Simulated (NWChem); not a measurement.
|  | SMILES | formula | geometry optimised at |
|---|---|---|---|
| A | C1=CCCC=C1 | C6H8 | PBE0/def2-SVP |
| B | CCOCC | C4H10O | PBE-D3(BJ)/def2-SVP |
| C | C1OCCC1 | C4H8O | PBE0/def2-SVP |
| D | O=C1CCCC1 | C5H8O | PBE0/def2-SVP |

**Question.** Rank by dipole moment, lowest first, as NWChem gives it at B3LYP/6-31+G*. Flexible species stand in one conformer each, which need not be the lowest.

**Answer.** A (0.49 D), B (1.31 D), C (1.93 D), D (3.26 D)
